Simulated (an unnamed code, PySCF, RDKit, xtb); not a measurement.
# C2H2BF: a search for the lowest isomer, part 3 of 3

Given the formula C2H2BF and nothing else, which arrangement of the atoms is the most stable in the gas at 298.15 K, and what are its properties?

xtb, the unnamed code and PySCF; isolated molecules. The steps go on from the part before.

## 10. c758a at CCSD(T)/def2-TZVPP

Input file input.yaml:

```yaml
crystal:
  periodic: [false, false, false]
  atoms:
    - {symbol: C, position_ang: [0.498063, 0.622265, -1.050588]}
    - {symbol: C, position_ang: [0.184452, -0.152539, -1.931811]}
    - {symbol: B, position_ang: [0.947947, 1.553269, 0.063833]}
    - {symbol: F, position_ang: [0.210706, 2.612406, 0.381055]}
    - {symbol: H, position_ang: [1.954844, 1.371824, 0.679504]}
    - {symbol: H, position_ang: [-0.101288, -0.827077, -2.708693]}
basis:
  gaussian:
    orbitals: def2-TZVPP
correlation:
  method: ccsd_t
  frozen_orbitals: {C: 1, F: 1, B: 1, H: 0}
```

Run with:

```sh
$ dft run input.yaml --threads 1 --pin off --max-ram 2610MiB --events-out events.jsonl --progress --plain --runs-dir runs
```

Output (excerpt; [...] marks lines left out):

```text
Warning: RAYON_NUM_THREADS=1 ignored (pool sized by the plan → 1); use --threads N
Functional definition: HF
  name "HF"
[...]
942 factors; integrals over basis functions are off by at most 1.2e-3 eV
[...]
mean field -5472.29804490 eV, -201.1032438931 hartree, gradient 1.4e-6 eV, S^2 0.000000; 0 other end points of the search recorded, 0 dependent functions left out
4 core orbitals not correlated: weight in the atoms' cores, before any rotation towards them, 1.000 or more for the frozen orbitals, at most 0.000 for the correlated occupied ones
reference -5472.29804490 eV, -201.1032438931 hartree; 10, 10 occupied and 138, 138 virtual orbitals, 942 factors
second order -17.43265458 eV of doubles, -0.00000000 eV of singles
cycle   1  -17.28850026 eV  change    1.4e-1 eV  update   1.0e-1
[...]
cycle  10  -17.85743290 eV  change    1.5e-6 eV  update   1.6e-5
perturbative correction -0.76394260 eV, -0.0280743726 hartree
Total energy: -5490.91942040 eV, -201.7875668208 hartree
```

It took 34 s on 1 thread of Arm Neoverse V1, shared host; peak memory 1.1 GiB.

For c896 the log finds that unrestricted Hartree-Fock orbitals lie lower, a sign to watch the closed-shell reference there.

## 11. Free energies and the winner

Energies in kcal/mol from c758a; G adds the thermal terms to the CCSD(T)/def2-TZVPP energy. The columns left of the relaxed level are at the tight-binding geometries.

```csv
label,SMILES,spin,GFN2-xTB,HF/STO-3G,r2SCAN-D4/def2-SVP,B3LYP/6-31G*,HF/def2-TZVPP,MP2/def2-TZVPP,CCSD(T)/def2-TZVPP,G,share at equilibrium,T1
c758a,C#CBF,singlet,0.0,0.0,0.0,0.0,0.0,0.0,0.0,0.0,99.6 %,0.015
c523,FB1C=C1,singlet,16.0,-2.3,-7.7,-1.9,0.4,0.9,0.9,3.3,0.4 %,0.012
c896,C=C=BF,singlet,24.0,43.8,22.0,25.0,32.5,31.5,29.2,30.3,< 0.1 %,0.015
```

Lowest found: c758a, `C#CBF`, a singlet of point group Cs. Bond lengths: C1–C2 1.215 Å, C1–B3 1.520 Å, B3–F4 1.329 Å, B3–H5 1.194 Å, C2–H6 1.068 Å. Angles: C2–C1–B3 177.4°, C1–B3–F4 119.9°, C1–C2–H6 179.3°, C1–B3–H5 122.3°, F4–B3–H5 117.8°.

```xyz
6

C     0.4981    0.6223   -1.0506
C     0.1845   -0.1525   -1.9318
B     0.9479    1.5533    0.0638
F     0.2107    2.6124    0.3811
H     1.9548    1.3718    0.6795
H    -0.1013   -0.8271   -2.7087
```

## 12. Density, orbitals and dipole (PBE0/def2-TZVPD)

Input file input.yaml:

```yaml
crystal:
  periodic: [false, false, false]
  atoms:
    - symbol: C
      position_ang: [0.498063, 0.622265, -1.050588]
    - symbol: C
      position_ang: [0.184452, -0.152539, -1.931811]
    - symbol: B
      position_ang: [0.947947, 1.553269, 0.063833]
    - symbol: F
      position_ang: [0.210706, 2.612406, 0.381055]
    - symbol: H
      position_ang: [1.954844, 1.371824, 0.679504]
    - symbol: H
      position_ang: [-0.101288, -0.827077, -2.708693]
basis:
  gaussian: {orbitals: def2-TZVPD}
hamiltonian: {xc: {name: PBE0}}
output: {forces: true, orbitals: {seedname: orbitals}}
```

Run with:

```sh
$ dft run input.yaml --threads 1 --pin off --max-ram 2610MiB --events-out events.jsonl --progress --plain --runs-dir runs
```

Output (excerpt; [...] marks lines left out):

```text
Warning: RAYON_NUM_THREADS=1 ignored (pool sized by the plan → 1); use --threads N
Functional definition: PBE0
  name "PBE0"
[...]
812 factors; their error is unknown
[...]
mean field -5495.12348234 eV, -201.9420632475 hartree, gradient 2.1e-5 eV, S^2 0.000000; 0 other end points of the search recorded, 0 dependent functions left out
[...]
reference -5495.12351628 eV, -201.9420644947 hartree; 14, 14 occupied and 155, 155 virtual orbitals, 812 factors
[...]
Atom 1 at     0.184452    -0.152539    -1.931811 Å, force     0.203128     0.506603     0.574673 eV/Å
Atom 2 at     0.947947     1.553269     0.063833 Å, force    -0.146483     0.232327     0.080538 eV/Å
Atom 3 at     0.210706     2.612406     0.381055 Å, force     0.153004    -0.277107    -0.113134 eV/Å
Atom 4 at     1.954844     1.371824     0.679504 Å, force     0.008325    -0.012234    -0.003567 eV/Å
Atom 5 at    -0.101288    -0.827077    -2.708693 Å, force     0.019291     0.030750     0.040216 eV/Å
Dipole moment:     0.035595    -0.278949    -0.204223 e Å
```

It took 5.1 s on 1 thread of Arm Neoverse V1, shared host.

## 13. Frequencies after a tight-binding relaxation (GFN2-xTB)

Input file start.xyz:

```xyz
6
c758a
C      0.498063     0.622265    -1.050588
C      0.184452    -0.152539    -1.931811
B      0.947947     1.553269     0.063833
F      0.210706     2.612406     0.381055
H      1.954844     1.371824     0.679504
H     -0.101288    -0.827077    -2.708693
```

Run with:

```sh
$ xtb start.xyz --gfn 2 --ohess tight
```

Output (excerpt; [...] marks lines left out):

```text
[...]
         ::                     SUMMARY                     ::
         :::::::::::::::::::::::::::::::::::::::::::::::::::::
         :: total energy             -11.233728754680 Eh    ::
         :: gradient norm              0.000112641027 Eh/a0 ::
         :: HOMO-LUMO gap              4.195511284499 eV    ::
         ::.................................................::
         :: SCC energy               -11.410322519942 Eh    ::
         :: -> isotropic ES            0.033784772521 Eh    ::
         :: -> anisotropic ES          0.000829044946 Eh    ::
         :: -> anisotropic XC          0.006358978245 Eh    ::
         :: -> dispersion             -0.002031333277 Eh    ::
         :: repulsion energy           0.176593765262 Eh    ::
         :: add. restraining           0.000000000000 Eh    ::
         :: total charge               0.000000000000 e     ::
         :::::::::::::::::::::::::::::::::::::::::::::::::::::
[...]
          | TOTAL ENERGY              -11.233728754681 Eh   |
          | TOTAL ENTHALPY            -11.195373064445 Eh   |
          | TOTAL FREE ENERGY         -11.227402454638 Eh   |
          | GRADIENT NORM               0.000112645165 Eh/α |
[...]
```

## 14. Electronic excitations (TD-CAM-B3LYP/def2-SVPD)

An in-house driver calls PySCF's response routines at TD-CAM-B3LYP/def2-SVPD; it has no typed input.

Output:

```text
coarse grid: 5584 points
cycle   1  E = -201.7809167173  dE =  3.540e-01  |g| = 4.772e-01  |ddm| = 7.893e+00
cycle   2  E = -201.7718111915  dE =  9.106e-03  |g| = 5.932e-01  |ddm| = 1.525e+00
cycle   3  E = -201.8291055049  dE = -5.729e-02  |g| = 5.689e-02  |ddm| = 6.040e-01
cycle   4  E = -201.8297579409  dE = -6.524e-04  |g| = 2.205e-02  |ddm| = 2.127e-01
cycle   5  E = -201.8298650275  dE = -1.071e-04  |g| = 1.146e-02  |ddm| = 6.560e-02
cycle   6  E = -201.8298970877  dE = -3.206e-05  |g| = 2.184e-03  |ddm| = 1.569e-02
cycle   7  E = -201.8298984665  dE = -1.379e-06  |g| = 2.964e-04  |ddm| = 4.788e-03
final grid: 55976 points
cycle   8  E = -201.8630901316  dE = -2.224e-05  |g| = 1.682e-03  |ddm| = 6.834e-02
cycle   9  E = -201.8630904784  dE = -3.467e-07  |g| = 1.415e-03  |ddm| = 1.000e-02
cycle  10  E = -201.8630908783  dE = -4.000e-07  |g| = 2.717e-04  |ddm| = 1.991e-03
cycle  11  E = -201.8630908888  dE = -1.042e-08  |g| = 1.534e-04  |ddm| = 3.804e-04
cycle  12  E = -201.8630908938  dE = -5.081e-09  |g| = 2.172e-05  |ddm| = 1.862e-04
cycle  13  E = -201.8630908940  dE = -1.862e-10  |g| = 1.970e-05  |ddm| = 4.552e-05
converged SCF energy = -201.8630908940

Static polarisability (au): isotropic 36.578, principal 26.103 30.025 53.607

Singlet excitations
state   eV       nm        f      main configurations
  1   4.7763    259.6   0.00052   H->L 0.97
  2   5.7858    214.3   0.05117   H-1->L 0.73, H->L+1 0.14
  3   6.5300    189.9   0.00614   H-2->L 0.95
  4   6.7997    182.3   0.00027   H-1->L+1 0.58, H-1->L+2 0.27, H-1->L+3 0.10
  5   8.2278    150.7   0.21560   H->L+1 0.61, H->L+2 0.22
  6   8.5445    145.1   0.44595   H->L+2 0.60, H-1->L 0.15, H-1->L+5 0.13
  7   8.6437    143.4   0.09000   H-1->L+2 0.69, H-1->L+1 0.26
  8   9.0605    136.8   0.01616   H->L+3 0.70, H->L+4 0.14

Triplet excitations (Tamm-Dancoff, eV): 4.3014 4.4197 5.4556
```

The roots found:

```csv
excited state,energy (eV),strength
1,4.776,0.0005
2,5.786,0.0512
3,6.530,0.0061
4,6.800,0.0003
5,8.228,0.2156
6,8.544,0.4460
7,8.644,0.0900
8,9.060,0.0162
```

## 15. NMR shieldings (GIAO PBE0/pcSseg-1)

An in-house driver calls PySCF's response routines at GIAO PBE0/pcSseg-1; it has no typed input.

Output:

```text
coarse grid: 5584 points
cycle   1  E = -201.7685941887  dE =  3.463e-01  |g| = 4.878e-01  |ddm| = 2.206e+00
cycle   2  E = -201.7300756542  dE =  3.852e-02  |g| = 7.073e-01  |ddm| = 7.937e-01
cycle   3  E = -201.8121777864  dE = -8.210e-02  |g| = 9.665e-02  |ddm| = 4.596e-01
cycle   4  E = -201.8139337828  dE = -1.756e-03  |g| = 4.554e-02  |ddm| = 9.269e-02
cycle   5  E = -201.8143996712  dE = -4.659e-04  |g| = 2.015e-02  |ddm| = 3.910e-02
cycle   6  E = -201.8144936731  dE = -9.400e-05  |g| = 1.375e-03  |ddm| = 1.449e-02
cycle   7  E = -201.8144942744  dE = -6.013e-07  |g| = 2.437e-04  |ddm| = 1.595e-03
final grid: 55976 points
cycle   8  E = -201.8425820406  dE = -2.742e-05  |g| = 3.465e-03  |ddm| = 1.733e-02
cycle   9  E = -201.8425823989  dE = -3.583e-07  |g| = 3.406e-03  |ddm| = 5.914e-03
cycle  10  E = -201.8425846931  dE = -2.294e-06  |g| = 7.908e-04  |ddm| = 2.629e-03
cycle  11  E = -201.8425848090  dE = -1.159e-07  |g| = 3.280e-04  |ddm| = 6.539e-04
cycle  12  E = -201.8425848336  dE = -2.455e-08  |g| = 1.084e-04  |ddm| = 2.439e-04
cycle  13  E = -201.8425848359  dE = -2.361e-09  |g| = 2.703e-05  |ddm| = 8.457e-05
cycle  14  E = -201.8425848361  dE = -1.745e-10  |g| = 3.384e-06  |ddm| = 2.393e-05
converged SCF energy = -201.8425848361

GIAO shielding tensors (ppm)
atom      isotropic    diamagn.    paramagn.     s11        s22        s33       span
  0 C       93.449     257.029    -163.580     -6.544     -2.929    289.820    296.363
  1 C       75.657     260.804    -185.147      0.222     18.842    207.907    207.685
  2 B       60.809     192.743    -131.934     19.984     66.535     95.908     75.924
  3 F      173.847     466.739    -292.893    -57.252     86.730    492.062    549.314
  4 H       26.511      28.111      -1.600     24.646     25.727     29.161      4.516
  5 H       28.334      31.824      -3.490     24.600     24.789     35.613     11.013
```

Isotropic shieldings, averaged over atoms that the bond graph makes equivalent (absolute, not shifts):

```csv
atoms,shielding (ppm)
C1,93.4
C2,75.7
B3,60.8
F4,173.8
H5,26.51
H6,28.33
```

## 16. The cation at the same geometry (PBE0/def2-TZVPD)

Input file input.yaml:

```yaml
crystal:
  periodic: [false, false, false]
  atoms:
    - {symbol: C, position_ang: [0.498063, 0.622265, -1.050588]}
    - {symbol: C, position_ang: [0.184452, -0.152539, -1.931811]}
    - {symbol: B, position_ang: [0.947947, 1.553269, 0.063833]}
    - {symbol: F, position_ang: [0.210706, 2.612406, 0.381055]}
    - {symbol: H, position_ang: [1.954844, 1.371824, 0.679504]}
    - {symbol: H, position_ang: [-0.101288, -0.827077, -2.708693]}
basis:
  gaussian:
    orbitals: def2-TZVPD
total_charge: 1
magnetization:
  spin_polarized: true
  initial_magnetization: 1
hamiltonian:
  xc: {name: PBE0}
```

Run with:

```sh
$ dft run input.yaml --threads 1 --pin off --max-ram 2610MiB --events-out events.jsonl --progress --plain --runs-dir runs
```

Output (excerpt; [...] marks lines left out):

```text
Warning: RAYON_NUM_THREADS=1 ignored (pool sized by the plan → 1); use --threads N
Functional definition: PBE0
  name "PBE0"
[...]
812 factors; their error is unknown
[...]
mean field -5484.01014999 eV, -201.5336558166 hartree, gradient 1.3e-5 eV, S^2 0.754126; 2 other end points of the search recorded, 0 dependent functions left out
reference -5484.01018100 eV, -201.5336569563 hartree; 14, 13 occupied and 155, 156 virtual orbitals, 812 factors
Total energy: -5484.01018100 eV, -201.5336569563 hartree
```

It took 18 s on 1 thread of Arm Neoverse V1, shared host.

Difference from the parent: 11.11 eV.

## 17. The anion at the same geometry (PBE0/def2-TZVPD)

Changes to input.yaml since step 16:

```diff
@@ -1 +1,3 @@
+basis:
+  gaussian: {orbitals: def2-TZVPD}
 crystal:
@@ -9,10 +11,5 @@
     - {symbol: H, position_ang: [-0.101288, -0.827077, -2.708693]}
-basis:
-  gaussian:
-    orbitals: def2-TZVPD
-total_charge: 1
-magnetization:
-  spin_polarized: true
-  initial_magnetization: 1
-hamiltonian:
-  xc: {name: PBE0}
+total_charge: -1
+magnetization: {spin_polarized: true, initial_magnetization: 1}
+hamiltonian: {xc: {name: PBE0}}
+scf: {lower_state_search: "off"}
```

Run with:

```sh
$ dft run input.yaml --threads 1 --pin off --max-ram 2610MiB --events-out events.jsonl --progress --plain --runs-dir runs
```

Output (excerpt; [...] marks lines left out):

```text
Warning: RAYON_NUM_THREADS=1 ignored (pool sized by the plan → 1); use --threads N
Functional definition: PBE0
  name "PBE0"
[...]
812 factors; their error is unknown
[...]
mean field -5495.10671660 eV, -201.9414471178 hartree, gradient 3.5e-6 eV, S^2 0.759876; 0 other end points of the search recorded, 0 dependent functions left out
reference -5495.10675227 eV, -201.9414484289 hartree; 15, 14 occupied and 154, 155 virtual orbitals, 812 factors
Total energy: -5495.10675227 eV, -201.9414484289 hartree
Checks for a lower state left out: stability, starts, cluster_reference, orbital_swaps, neighbouring_geometries, increment
```

Wall time 4.5 s (1 thread of Arm Neoverse V1, shared host).

Parent less the species with the added electron: -0.02 eV. The extra electron isn't bound at this geometry, so the number measures the basis, not the molecule.

## 18. The triplet at the same geometry (PBE0/def2-TZVPD)

Changes to input.yaml since step 17:

```diff
@@ -1,3 +1 @@
-basis:
-  gaussian: {orbitals: def2-TZVPD}
 crystal:
@@ -11,5 +9,5 @@
     - {symbol: H, position_ang: [-0.101288, -0.827077, -2.708693]}
-total_charge: -1
-magnetization: {spin_polarized: true, initial_magnetization: 1}
+basis:
+  gaussian: {orbitals: def2-TZVPD}
+magnetization: {spin_polarized: true, initial_magnetization: 2}
 hamiltonian: {xc: {name: PBE0}}
-scf: {lower_state_search: "off"}
```

Run with:

```sh
$ dft run input.yaml --threads 1 --pin off --max-ram 2610MiB --events-out events.jsonl --progress --plain --runs-dir runs
```

Output (excerpt; [...] marks lines left out):

```text
Warning: RAYON_NUM_THREADS=1 ignored (pool sized by the plan → 1); use --threads N
Functional definition: PBE0
  name "PBE0"
[...]
812 factors; their error is unknown
[...]
mean field -5490.85434179 eV, -201.7851752261 hartree, gradient 5.2e-6 eV, S^2 2.006616; 2 other end points of the search recorded, 0 dependent functions left out
reference -5490.85437856 eV, -201.7851765773 hartree; 15, 13 occupied and 154, 156 virtual orbitals, 812 factors
Total energy: -5490.85437856 eV, -201.7851765773 hartree
```

It took 43 s on 1 thread of Arm Neoverse V1, shared host.

It lies 4.27 eV above the singlet.

## 19. Stability of the closed-shell solution (PBE0/def2-SVP)

Input file input.xyz:

```xyz
6

C      0.498063     0.622265    -1.050588
C      0.184452    -0.152539    -1.931811
B      0.947947     1.553269     0.063833
F      0.210706     2.612406     0.381055
H      1.954844     1.371824     0.679504
H     -0.101288    -0.827077    -2.708693
```

Input file input.py:

```python
# C#CBF
from pyscf import gto, dft

molecule = gto.M(
    atom='input.xyz',
    basis='def2-svp',
    max_memory=1860,
    spin=0,
    verbose=3,
)

mf = dft.RKS(molecule)
mf.xc = 'pbe0'
mf = mf.density_fit(auxbasis='def2-universal-jkfit')
mf.grids.level = 3
mf.max_cycle = 100
mf.kernel()
if not mf.converged:
    mf = mf.newton().run(mf.mo_coeff, mf.mo_occ)

etot = mf.e_tot
print('E(%s) = %.9f' % ('PBE0', etot))
mo_i, mo_e, stable_i, stable_e = mf.stability(internal=True, external=True, return_status=True)
print('stable: internal', stable_i, 'external', stable_e)
```

Run with:

```sh
$ OMP_NUM_THREADS=1 python input.py
```

Output:

```text
converged SCF energy = -201.707250274606
E(PBE0) = -201.707250275
<class 'pyscf.df.df_jk.DFRKS'> wavefunction is stable in the internal stability analysis
<class 'pyscf.df.df_jk.DFRKS'> wavefunction is stable in the real -> complex stability analysis
<class 'pyscf.df.df_jk.DFRKS'> wavefunction is stable in the RHF/RKS -> UHF/UKS stability analysis
stable: internal True external True
```

## 20. Results

What follows sums up all 3 parts.

| quantity | value |
| --- | --- |
| lowest structure found | C#CBF, singlet, Cs |
| next finalist | FB1C=C1, singlet, 3.3 kcal/mol higher in G |
| share at equilibrium, among the finalists | 99.6 % |
| funnel | 46 starts, 28 minima at GFN2-xTB, 8 screening runs, 3 relaxed, 3 ranked |
| harmonic wavenumbers, lowest and highest (B3LYP/6-31G*) | 201 and 3483 cm⁻¹ |
| rotational constants, same geometry | 1.789, 0.1413, 0.1309 cm⁻¹ |
| dipole moment (PBE0/def2-TZVPD) | 1.67 D |
| HOMO energy (PBE0/def2-TZVPD) | -8.63 eV |
| LUMO energy (PBE0/def2-TZVPD) | -1.98 eV |
| HOMO–LUMO gap (PBE0/def2-TZVPD) | 6.65 eV |
| lowest excitation (TD-CAM-B3LYP/def2-SVPD) | 4.78 eV (f = 0.001) |
| strongest of the states computed, same level | 8.54 eV (f = 0.446) |
| lowest triplet excitation, same level, Tamm-Dancoff | 4.30 eV |
| vertical ionisation energy | 11.11 eV |
| vertical electron affinity | -0.02 eV (unbound: the value depends on the basis) |
| vertical triplet less singlet | +4.27 eV |

What this shows: The lowest structure found is `C#CBF`. The margin, 3.3 kcal/mol, is modest. GFN2-xTB, HF/def2-TZVPP and MP2/def2-TZVPP already put its bonding pattern lowest among the structures in one piece; HF/STO-3G, r2SCAN-D4/def2-SVP and B3LYP/6-31G* favour the singlet FB1C=C1. Lowest found is not proven lowest: the search is finite, and each finalist counts with one conformer. Patterns outside the rules of the enumeration were met only by chance.
